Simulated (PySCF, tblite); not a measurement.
**C2H15BN2Si2: geometry, infrared bands and NMR shifts**

Wanted: the infrared bands and NMR shifts of C2H15BN2Si2 (`NCC[B@H-]([SiH3])[NH2+][SiH3]`), by calculation.

The runs use tblite 0.8.0 and PySCF 2.14.0, with density-fitted response routines of our own; the level of theory stands in each step. All values are computed, except where a source is named. Atoms count from 0, in the outputs and in this text.

## Step 1: The starting structure

22 atoms, charge 0, multiplicity 1; geometry from: force field or distance geometry start.

Bonds of the start (Å): N0–C1 1.45, C1–C2 1.50, C2–B3 1.59, B3–Si4 1.95, B3–N5 1.55, N5–Si6 1.78, N0–H7 1.07, N0–H8 1.06, C1–H9 1.09, C1–H10 1.13, C2–H11 1.12, C2–H12 1.09, B3–H13 1.19, Si4–H14 1.49, Si4–H15 1.46, Si4–H16 1.48, N5–H17 1.05, N5–H18 1.03, Si6–H19 1.47, Si6–H20 1.46, Si6–H21 1.48.

## Step 2: Optimising the geometry with GFN2-xTB

Job settings and geometry (Å):

```
{"job": {"kind": "relax", "xc": "GFN2-xTB", "basis": "xTB"}, "charge": 0, "multiplicity": 1}
N     -3.348700    -0.849500    -0.068500
C     -1.976300    -0.990100     0.382600
C     -1.242400     0.251900    -0.034300
B      0.287300     0.260100     0.383300
Si     0.895800     2.077600     0.040100
N      1.082600    -0.775200    -0.449100
Si     2.802700    -0.549100    -0.041800
H     -3.379600    -0.008800    -0.724300
H     -3.556500    -1.689000    -0.685200
H     -1.505900    -1.910000     0.035700
H     -1.997300    -1.004600     1.514100
H     -1.707300     1.163600     0.422500
H     -1.282400     0.331100    -1.119300
H      0.417400    -0.011000     1.537700
H     -0.242900     2.961600     0.407900
H      2.092900     2.400300     0.819600
H      1.134900     2.163800    -1.418400
H      0.924200    -0.562500    -1.466900
H      0.730200    -1.728300    -0.285100
H      3.359300     0.680500    -0.635800
H      3.595600    -1.710700    -0.445900
H      2.906000    -0.482100     1.429300
```

Command:

```sh
> OMP_NUM_THREADS=1 python probes_run.py task.json out
```

This one command runs all jobs of the session in turn.

The program printed:

```text
step      E/eV     max force
  0    -610.07742    2.546
  1    -610.34932    0.964
  2    -610.43725    0.688
  3    -610.52563    0.642
  4    -610.59745    0.521
  5    -610.65159    0.666
  6    -610.70993    0.640
  7    -610.76823    0.471
  8    -610.80924    0.475
  9    -610.83588    0.406
 10    -610.85864    0.324
 11    -610.87378    0.220
 12    -610.88301    0.195
 13    -610.88929    0.191
 14    -610.89555    0.179
 15    -610.90458    0.207
 16    -610.91495    0.244
 17    -610.92358    0.183
 18    -610.92941    0.156
 19    -610.93392    0.140
 20    -610.93852    0.164
 21    -610.94356    0.156
 22    -610.94857    0.140
 23    -610.95335    0.155
 24    -610.95795    0.136
 25    -610.96236    0.153
 26    -610.96602    0.118
 27    -610.96882    0.107
 28    -610.97140    0.107
 29    -610.97411    0.114
 30    -610.97699    0.113
 31    -610.98014    0.157
 32    -610.98346    0.143
 33    -610.98671    0.141
 34    -610.98990    0.131
 35    -610.99342    0.148
 36    -610.99787    0.206
 37    -611.00344    0.194
 38    -611.00928    0.199
 39    -611.01530    0.200
 40    -611.02247    0.330
 41    -611.01442    0.842
 42    -611.03801    0.359
 43    -611.04750    0.289
 44    -611.06663    0.759
 45    -611.07737    0.210
 46    -611.08335    0.146
 47    -611.08796    0.494
 48    -611.09385    0.240
 49    -611.09814    0.121
 50    -611.10312    0.113
 51    -611.10572    0.129
 52    -611.11014    0.167
 53    -611.11539    0.145
 54    -611.11959    0.136
 55    -611.12227    0.101
 56    -611.12443    0.127
 57    -611.12574    0.156
 58    -611.12730    0.109
 59    -611.12863    0.092
 60    -611.13089    0.086
 61    -611.13201    0.077
 62    -611.13323    0.079
 63    -611.13390    0.062
 64    -611.13451    0.051
 65    -611.13502    0.060
 66    -611.13550    0.064
 67    -611.13590    0.046
 68    -611.13630    0.037
 69    -611.13671    0.046
 70    -611.13715    0.050
 71    -611.13755    0.043
 72    -611.13793    0.038
 73    -611.13829    0.035
 74    -611.13859    0.045
 75    -611.13882    0.036
 76    -611.13899    0.028
 77    -611.13917    0.032
 78    -611.13939    0.034
 79    -611.13962    0.045
 80    -611.13983    0.048
 81    -611.14003    0.042
 82    -611.14026    0.041
 83    -611.14050    0.035
 84    -611.14072    0.033
 85    -611.14089    0.029
 86    -611.14108    0.036
 87    -611.14134    0.044
 88    -611.14166    0.043
 89    -611.14197    0.034
 90    -611.14220    0.028
 91    -611.14238    0.027
 92    -611.14256    0.031
 93    -611.14275    0.032
 94    -611.14291    0.030
 95    -611.14306    0.028
 96    -611.14319    0.029
 97    -611.14334    0.031
 98    -611.14351    0.034
 99    -611.14374    0.037
100    -611.14409    0.057
101    -611.14462    0.057
102    -611.14528    0.051
103    -611.14573    0.043
104    -611.14613    0.039
105    -611.14654    0.049
106    -611.14705    0.072
107    -611.14744    0.045
108    -611.14775    0.041
109    -611.14795    0.033
110    -611.14825    0.039
111    -611.14849    0.035
112    -611.14873    0.026
113    -611.14890    0.026
114    -611.14909    0.029
115    -611.14932    0.036
116    -611.14956    0.040
117    -611.14972    0.030
118    -611.14981    0.021
119    -611.14987    0.016
120    -611.14995    0.016
121    -611.15002    0.015
122    -611.15007    0.016
123    -611.15010    0.013
124    -611.15013    0.012
125    -611.15016    0.013
126    -611.15019    0.012
127    -611.15022    0.010
128    -611.15025    0.012
129    -611.15028    0.017
130    -611.15032    0.022
131    -611.15037    0.025
132    -611.15043    0.022
133    -611.15048    0.016
134    -611.15052    0.015
135    -611.15057    0.018
136    -611.15062    0.015
137    -611.15067    0.014
138    -611.15071    0.014
139    -611.15074    0.014
140    -611.15078    0.018
141    -611.15081    0.017
142    -611.15085    0.014
143    -611.15089    0.012
144    -611.15094    0.013
145    -611.15099    0.018
146    -611.15104    0.023
147    -611.15109    0.021
148    -611.15114    0.018
149    -611.15118    0.017
150    -611.15122    0.013
151    -611.15124    0.015
152    -611.15125    0.010
153    -611.15126    0.007
```

The steps of the relaxation: (not every step is listed)

```tsv
step	energy from step 0 (eV)	largest force (eV/Å)
0	0.0000	2.5457
1	-0.2719	0.9635
2	-0.3598	0.6884
3	-0.4482	0.6422
4	-0.5200	0.5207
5	-0.5742	0.6665
6	-0.6325	0.6404
7	-0.6908	0.4711
8	-0.7318	0.4745
22	-0.8712	0.1396
36	-0.9205	0.2059
50	-1.0257	0.1132
64	-1.0571	0.0512
78	-1.0620	0.0341
92	-1.0651	0.0308
106	-1.0696	0.0721
120	-1.0725	0.0164
134	-1.0731	0.0153
148	-1.0737	0.0182
149	-1.0738	0.0171
150	-1.0738	0.0130
151	-1.0738	0.0148
152	-1.0738	0.0102
153	-1.0738	0.0071
```

Distances of close pairs at the start and the end, largest changes first:

```tsv
bond	before (Å)	after (Å)	change (Å)
B3–N5	1.548	1.689	+0.140
N0–H7	1.067	1.016	-0.051
C2–B3	1.586	1.636	+0.050
N0–H8	1.062	1.016	-0.046
C1–H10	1.132	1.094	-0.038
N5–H17	1.052	1.016	-0.035
C1–C2	1.502	1.535	+0.033
B3–Si4	1.947	1.977	+0.030
```

The final coordinates are the input of the step that follows.

## Step 3: Vibrational analysis with GFN2-xTB

Job settings and geometry (Å):

```
{"job": {"kind": "ir", "xc": "GFN2-xTB", "basis": "xTB"}, "charge": 0, "multiplicity": 1}
N     -3.302137    -1.301538    -0.118551
C     -1.900328    -1.114766     0.241390
C     -1.306325     0.255889    -0.111772
B      0.212173     0.527672     0.432527
Si     0.881916     2.317392    -0.074328
N      1.168785    -0.629848    -0.340101
Si     2.883515    -0.810900     0.144028
H     -3.872561    -0.628593     0.384578
H     -3.428069    -1.113363    -1.109355
H     -1.351595    -1.919555    -0.267280
H     -1.819987    -1.284983     1.318829
H     -1.966033     1.016027     0.320078
H     -1.377309     0.383982    -1.200877
H      0.312538     0.254958     1.593387
H      0.014654     3.465510     0.233338
H      2.193419     2.710770     0.489450
H      1.129467     2.446397    -1.535643
H      1.069977    -0.416528    -1.329016
H      0.645467    -1.486814    -0.176214
H      3.574084     0.379730    -0.326595
H      3.344513    -2.017988    -0.555288
H      2.883426    -1.014064     1.585782
```

The program printed:

```text
mode    cm-1     km/mol
  1      33.0      0.75
  2      64.9      3.62
  3      76.3      0.33
  4      91.4      4.91
  5     104.4      5.33
  6     143.5      2.55
  7     148.0      4.42
  8     214.6      5.93
  9     258.2      4.32
 10     283.1      0.57
 11     300.4     43.33
 12     394.3      2.15
 13     453.7     55.97
 14     499.8     41.02
 15     516.0     12.10
 16     527.5     60.63
 17     608.1     61.42
 18     639.7     58.24
 19     725.1    289.12
 20     739.5    118.26
 21     744.1     89.32
 22     771.0     37.74
 23     772.8    140.40
 24     789.9    178.85
 25     831.7    241.58
 26     845.8    419.02
 27     859.6    206.83
 28     876.8     32.64
 29     916.7     31.51
 30     927.2     50.30
 31     966.9    103.43
 32    1013.6     24.14
 33    1039.0     31.19
 34    1065.2    176.37
 35    1072.2    102.10
 36    1097.0     53.21
 37    1118.6     45.80
 38    1270.0      0.76
 39    1284.9      2.81
 40    1328.9      7.31
 41    1349.8     26.24
 42    1478.7     42.80
 43    1493.4     22.02
 44    1513.6      0.89
 45    1582.0     27.75
 46    2044.4    475.85
 47    2101.3    441.46
 48    2184.8    412.15
 49    2232.2    302.81
 50    2341.5    112.59
 51    2358.9    235.74
 52    2409.5    245.24
 53    2880.0     66.42
 54    2891.2    121.83
 55    2947.1     62.77
 56    2957.6     59.72
 57    3342.7     35.16
 58    3364.2      6.95
 59    3369.5     16.16
 60    3399.6     13.42
```

Which atoms move in the most intense modes:

```tsv
cm⁻¹	km/mol	atoms
725	289.1	N5 33 %, Si6 23 %
832	241.6	H16 49 %, H14 44 %
846	419.0	H15 41 %, H14 39 %
2044	475.9	H16 95 %
2101	441.5	H15 94 %
2185	412.1	H14 96 %
2232	302.8	H20 97 %
2410	245.2	H13 92 %
```

## Step 4: Nuclear shieldings: PBE0/pcSseg-1

Same as in step 3 but for these lines:

```diff
@@ -1,2 +1,2 @@
-{"job": {"kind": "ir", "xc": "GFN2-xTB", "basis": "xTB"}, "charge": 0, "multiplicity": 1}
+{"job": {"kind": "nmr", "xc": "PBE0", "basis": "pcSseg-1"}, "charge": 0, "multiplicity": 1}
 N     -3.302137    -1.301538    -0.118551
```

Method: GIAO PBE0/pcSseg-1 NMR shielding, non-relativistic, gas phase.

The program printed:

```text
coarse grid: 17936 points
cycle   1  E = -797.9052900368  dE =  2.937e-01  |g| = 5.191e-01  |ddm| = 3.941e+00
cycle   2  E = -797.8965906911  dE =  8.699e-03  |g| = 5.702e-01  |ddm| = 1.293e+00
cycle   3  E = -797.9814308334  dE = -8.484e-02  |g| = 5.358e-02  |ddm| = 7.147e-01
cycle   4  E = -797.9821236921  dE = -6.929e-04  |g| = 1.831e-02  |ddm| = 9.692e-02
cycle   5  E = -797.9821978870  dE = -7.419e-05  |g| = 7.563e-03  |ddm| = 2.626e-02
cycle   6  E = -797.9822093291  dE = -1.144e-05  |g| = 1.669e-03  |ddm| = 6.223e-03
cycle   7  E = -797.9822099015  dE = -5.724e-07  |g| = 3.823e-04  |ddm| = 1.909e-03
final grid: 160040 points
cycle   8  E = -798.0146538500  dE = -4.791e-05  |g| = 8.469e-03  |ddm| = 3.580e-02
cycle   9  E = -798.0146442682  dE =  9.582e-06  |g| = 1.061e-02  |ddm| = 1.968e-02
cycle  10  E = -798.0146721616  dE = -2.789e-05  |g| = 6.690e-04  |ddm| = 1.077e-02
cycle  11  E = -798.0146722434  dE = -8.181e-08  |g| = 2.929e-04  |ddm| = 7.602e-04
cycle  12  E = -798.0146722613  dE = -1.791e-08  |g| = 5.193e-05  |ddm| = 2.662e-04
cycle  13  E = -798.0146722619  dE = -5.639e-10  |g| = 1.706e-05  |ddm| = 7.565e-05
converged SCF energy = -798.0146722619

GIAO shielding tensors (ppm)
atom      isotropic    diamagn.    paramagn.     s11        s22        s33       span
  0 N      214.971     314.823     -99.851    189.452    211.689    243.773     54.321
  1 C      137.650     247.327    -109.676    108.169    142.349    162.433     54.264
  2 C      147.159     253.266    -106.106    125.942    143.423    172.113     46.172
  3 B      117.887     192.992     -75.105     99.497    112.146    142.018     42.521
  4 Si     455.965     881.995    -426.029    426.502    442.672    498.722     72.220
  5 N      232.771     324.897     -92.126    214.975    226.907    256.430     41.455
  6 Si     394.399     878.931    -484.532    359.397    379.075    444.724     85.327
  7 H       30.981      30.754       0.227     25.019     28.778     39.146     14.126
  8 H       31.342      31.410      -0.068     25.203     29.478     39.344     14.141
  9 H       29.150      32.936      -3.786     22.361     32.022     33.066     10.706
 10 H       28.949      31.875      -2.926     23.249     30.627     32.970      9.721
 11 H       30.914      35.046      -4.132     26.456     31.408     34.880      8.424
 12 H       31.175      35.768      -4.593     28.006     32.033     33.486      5.480
 13 H       29.265      33.405      -4.140     27.119     29.140     31.534      4.415
 14 H       28.516      30.013      -1.497     24.933     26.345     34.270      9.337
 15 H       28.355      30.235      -1.880     24.570     26.774     33.719      9.149
 16 H       28.833      30.388      -1.554     26.394     26.738     33.367      6.973
 17 H       30.459      34.906      -4.447     24.690     27.692     38.993     14.303
 18 H       28.971      35.392      -6.421     19.302     28.492     39.118     19.816
 19 H       26.967      28.555      -1.588     22.681     27.043     31.177      8.496
 20 H       27.085      27.758      -0.674     23.174     25.122     32.958      9.785
 21 H       27.161      28.663      -1.502     23.617     25.945     31.921      8.304
```

Run time: 1.8 min. Hardware: 1 thread of Intel Xeon at 2.50GHz, shared host; peak memory 1 GiB.

The references, computed at this level on geometries of the same kind, shield at (ppm): ¹H TMS 31.72, ¹³C TMS 186.9, ²⁹Si TMS 349.2, ¹⁵N NH3 267.7, ¹¹B BF3·OEt2 100.1. Their shielding less the atom's gives the shift. The references are single molecules in the gas phase, so shifts against H2O, NH3, PH3, H3PO4 or CFCl3 are not on the usual liquid scales and can be off by tens of ppm. Atoms listed in one row are averaged.

```tsv
atoms	environment	σ (ppm)	δ (ppm)	δ scaled to CDCl3
C1	sp3 CH2 bonded to N	137.7	49.3	46.2
C2	sp3 CH2 bonded to B	147.2	39.8	36.9
H19, H20, H21	hydrogen on a silicon bonded to N	27.07	4.65	–
H14, H15, H16	hydrogen on a silicon bonded to B	28.57	3.15	–
H10	hydrogen on an sp3 CH2 bonded to N	28.95	2.77	2.72
H18	hydrogen on a donor nitrogen of a Lewis adduct	28.97	2.75	–
H9	hydrogen on an sp3 CH2 bonded to N	29.15	2.57	2.53
H13	hydrogen on a boron bonded to C, N, Si	29.26	2.45	–
H17	hydrogen on a donor nitrogen of a Lewis adduct	30.46	1.26	–
H11	hydrogen on an sp3 CH2 bonded to B	30.91	0.80	0.86
H7, H8	hydrogen on an amine nitrogen	31.16	0.56	–
H12	hydrogen on an sp3 CH2 bonded to B	31.18	0.54	0.62
N0	amine nitrogen	215.0	52.8	–
N5	donor nitrogen of a Lewis adduct	232.8	35.0	–
B3	boron bonded to C, N, Si, H	117.9	-17.8	–
Si6	silicon bonded to N, 3 H	394.4	-45.2	–
Si4	silicon bonded to B, 3 H	456.0	-106.8	–
```

The scaled column applies a straight-line fit of computed shieldings to shifts measured in CDCl3 (root-mean-square error 0.16 ppm for H, 1.9 ppm for C).

The run also stored atomic charges by several schemes (e):

```tsv
atoms	Mulliken	IAO	Hirshfeld	ESP fit
N0	-0.45	-0.57	-0.25	-1.05
C1	-0.07	-0.13	-0.03	0.45
C2	-0.44	-0.39	-0.16	-0.29
B3	-0.17	-0.32	-0.06	0.14
Si4	0.30	0.39	0.17	0.17
N5	-0.61	-0.55	-0.14	-0.61
Si6	0.59	0.75	0.42	0.49
```

Mayer bond orders: N0–C1 1.02, C1–C2 1.04, C2–B3 0.93, B3–Si4 0.98, B3–N5 0.51, N5–Si6 0.79.

## Step 5: What came out

```
                                                              quantity                                                           value
                             strongest single infrared mode (GFN2-xTB)                                           2044 cm⁻¹, 476 km/mol
                                          zero-point energy (GFN2-xTB)                                                  106.7 kcal/mol
                                ¹³C shifts against TMS (PBE0/pcSseg-1)                                                  49.3, 39.8 ppm
¹H shifts against TMS (PBE0/pcSseg-1, means over atoms taken as alike)  4.65, 3.15, 2.77, 2.75, 2.57, 2.45, 1.26, 0.80, 0.56, 0.54 ppm
                                ¹⁵N shifts against NH3 (PBE0/pcSseg-1)                                                  52.8, 35.0 ppm
                           ¹¹B shifts against BF3·OEt2 (PBE0/pcSseg-1)                                                       -17.8 ppm
                               ²⁹Si shifts against TMS (PBE0/pcSseg-1)                                               -45.2, -106.8 ppm
```

In words: Over 153 steps the energy fell by 1.074 eV; of the close pairs, B3–N5 changed most, 1.548 to 1.689 Å. All 60 modes are real, so the xTB geometry is a minimum. The strongest single mode, at 2044 cm⁻¹, moves mainly H16. GFN2-xTB is a fitted tight-binding method: band positions and strengths are rough. Its intensities can rank the bands wrongly. The most deshielded carbon is C1 (sp3 CH2 bonded to N), at 49.3 ppm: pulled downfield by the heteroatom. At PBE0/pcSseg-1: The widest tensor belongs to Si6: span 85 ppm, with a paramagnetic part of -485 ppm.
